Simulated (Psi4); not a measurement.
# CH5Ge (SMILES [CH2][GeH3]): U-wB97X-V/aug-cc-pVDZ

Aim: the vertical ionisation energy of CH5Ge at U-wB97X-V/aug-cc-pVDZ, from 2 runs. 

The results are computed with Psi4 1.11.

1 further run of the same task is left out (set aside as unsound or not needed).

### Step 1. The system as given

CH5Ge: 7 atoms, total charge 0, spin state doublet. SMILES: `[CH2][GeH3]`. Geometry: relaxed at PBE0-D4/def2-TZVP.

Bond lengths: C1–Ge2 1.919 Å, C1–H3 1.084 Å, C1–H4 1.084 Å, Ge2–H5 1.538 Å, Ge2–H6 1.543 Å, Ge2–H7 1.537 Å. Angles: C1–Ge2–H5 110.1°, C1–Ge2–H6 110.8°, C1–Ge2–H7 110.0°, Ge2–C1–H3 122.0°, Ge2–C1–H4 122.0°, H5–Ge2–H6 108.0°, H5–Ge2–H7 109.6°, H6–Ge2–H7 108.2°, H3–C1–H4 116.0°.

### Step 2. The energy at U-wB97X-V/aug-cc-pVDZ

Input file job.inp:

```
memory 1600 mb

molecule geom {
  0 2
  C
  Ge 1 1.919455
  H 1 1.084171 2 121.97492
  H 1 1.084159 3 115.9647 2 177.78114
  H 2 1.538119 1 110.09656 4 147.90102
  H 2 1.542708 5 108.00316 1 -121.15103
  H 2 1.537495 5 109.61638 6 -117.71289
  symmetry c1
  no_reorient
  no_com
}

set globals {
  basis                aug-cc-pVDZ
  reference            uks
  puream               true
  e_convergence        1e-09
  d_convergence        1e-08
  scf_type             pk
  dft_radial_points    99
  dft_spherical_points 590
  maxiter              200
}

energy_value, wavefunction = energy('wb97x-v', return_wfn=True)
```

Started as:

```sh
$ psi4 -n 1 job.inp job.out
```

job.out:

```text
[...]
  Running in c1 symmetry.
[...]
  Nuclear repulsion =  109.720816880752466
[...]
  Multiplicity = 2
[...]
  Nalpha       = 22
  Nbeta        = 21
[...]
    Number of basis functions: 104
[...]
   @UKS iter   1: -2117.01645239422214   -3.13626e+00   1.23536e-02 ADIIS/DIIS
[...]
   @UKS iter  12: -2117.80400505579519   -8.64020e-12   4.36640e-09 DIIS
[...]
   @S^2 Observed:                7.538806041E-01
[...]
    Orbital Energies [Eh]
    ---------------------
    Alpha Occupied:
       1A   -398.610321     2A    -49.859442     3A    -44.372125
       4A    -44.372086     5A    -44.371898     6A    -10.301347
       7A     -6.342403     8A     -4.513620     9A     -4.513587
      10A     -4.513390    11A     -1.337066    12A     -1.336918
      13A     -1.336840    14A     -1.334146    15A     -1.333991
      16A     -0.821253    17A     -0.661856    18A     -0.539641
      19A     -0.452488    20A     -0.446610    21A     -0.434989
      22A     -0.333934
    Alpha Virtual:
      23A      0.034966    24A      0.045461    25A      0.051489
[...]
  @UKS Final Energy: -2117.80400505579519
   => Energetics <=
    Nuclear Repulsion Energy =            109.7208168807524657
    One-Electron Energy =               -3166.1968083323195060
    Two-Electron Energy =                1004.8623202439991928
    DFT Exchange-Correlation Energy =     -66.3677620227432215
    Empirical Dispersion Energy =           0.0000000000000000
    VV10 Nonlocal Energy =                  0.1774281745158860
    Total Energy =                      -2117.8040050557947325
[...]
 Multipole Moments:
 ------------------------------------------------------------------------------------
     Multipole            Electronic (a.u.)      Nuclear  (a.u.)        Total (a.u.)
 ------------------------------------------------------------------------------------
 L = 1.  Multiply by 2.5417464519 to convert [e a0] to [Debye]
 Dipole X            :          0.0439131           -0.0538207           -0.0099076
 Dipole Y            :         -0.0050075            0.0051852            0.0001777
 Dipole Z            :          4.3435694           -4.5355031           -0.1919337
 Magnitude           :                                                    0.1921894
[...]
```

It took 4.1 min on 1 thread of Intel Xeon Platinum 8259CL at 2.50GHz (Skylake/Cascade Lake), shared host; peak memory 1 GiB.

### Step 3. The singlet cation

Input file calc.dat:

```
memory 1600 MB

molecule m {
  1 1
  C
  Ge 1 1.919455
  H 1 1.084171 2 121.97492
  H 1 1.084159 3 115.9647 2 177.78114
  H 2 1.538119 1 110.09656 4 147.90102
  H 2 1.542708 5 108.00316 1 -121.15103
  H 2 1.537495 5 109.61638 6 -117.71289
  symmetry c1
}

set puream true
set e_convergence 1e-09
set d_convergence 1e-08
set scf_type pk
set dft_radial_points 99
set dft_spherical_points 590

result, w = energy('wb97x-v/aug-cc-pVDZ', return_wfn=True)
```

Started as:

```sh
$ psi4 calc.dat calc.out -n 1
```

calc.out:

```text
[...]
  Running in c1 symmetry.
[...]
  Nuclear repulsion =  109.720816880752466
[...]
  Multiplicity = 1
[...]
  Nalpha       = 21
  Nbeta        = 21
[...]
    Number of basis functions: 104
[...]
   @RKS iter   1: -2116.73672402565262   -2.85653e+00   1.21975e-02 DIIS/ADIIS
[...]
   @RKS iter  12: -2117.46820525051180   -1.90084e-10   6.92678e-09 DIIS
[...]
    Orbital Energies [Eh]
    ---------------------
    Doubly Occupied:
       1A   -398.840407     2A    -50.090045     3A    -44.603227
       4A    -44.602531     5A    -44.602084     6A    -10.667854
       7A     -6.572427     8A     -4.746125     9A     -4.742797
      10A     -4.741470    11A     -1.569843    12A     -1.567275
      13A     -1.566086    14A     -1.562953    15A     -1.562764
      16A     -1.109199    17A     -0.901616    18A     -0.838605
      19A     -0.715455    20A     -0.659137    21A     -0.643047
[...]
  @RKS Final Energy: -2117.46820525051180
   => Energetics <=
    Nuclear Repulsion Energy =            109.7208168807524657
    One-Electron Energy =               -3155.6386656147833492
    Two-Electron Energy =                 994.4944114920655238
    DFT Exchange-Correlation Energy =     -66.2195075736899383
    Empirical Dispersion Energy =           0.0000000000000000
    VV10 Nonlocal Energy =                  0.1747395651435030
    Total Energy =                      -2117.4682052505118008
[...]
 Multipole Moments:
 ------------------------------------------------------------------------------------
     Multipole            Electronic (a.u.)      Nuclear  (a.u.)        Total (a.u.)
 ------------------------------------------------------------------------------------
 L = 1.  Multiply by 2.5417464519 to convert [e a0] to [Debye]
 Dipole X            :         -0.0543777           -0.0538207           -0.1081985
 Dipole Y            :          0.0175196            0.0051852            0.0227048
 Dipole Z            :          2.6877161           -4.5355031           -1.8477870
 Magnitude           :                                                    1.8510913
[...]
```

It took 3.8 min on 1 thread of Intel Xeon Platinum 8259CL at 2.50GHz (Skylake/Cascade Lake), shared host; peak memory 1 GiB.

### Step 4. Outcome

At U-wB97X-V/aug-cc-pVDZ:

| quantity | value |
| --- | --- |
| doublet CH5Ge: total energy | -2117.80401 Eh |
| doublet CH5Ge: dipole moment | 0.49 D |
| doublet CH5Ge: HOMO energy (highest over α and β) | -9.09 eV |
| doublet CH5Ge: LUMO energy (lowest over α and β) | -0.22 eV |
| doublet CH5Ge: ⟨S²⟩ | 0.754 |
| singlet cation: total energy | -2117.46821 Eh |
| singlet cation: HOMO energy | -17.50 eV |
| singlet cation: LUMO energy | -9.06 eV |
| singlet cation: HOMO–LUMO gap | 8.44 eV |
| vertical ionisation energy (to the singlet cation) | 9.138 eV |

In words: Removing an electron at fixed nuclei costs 9.14 eV (882 kJ/mol). Only the singlet of the ionised species was computed; a triplet could lie lower.
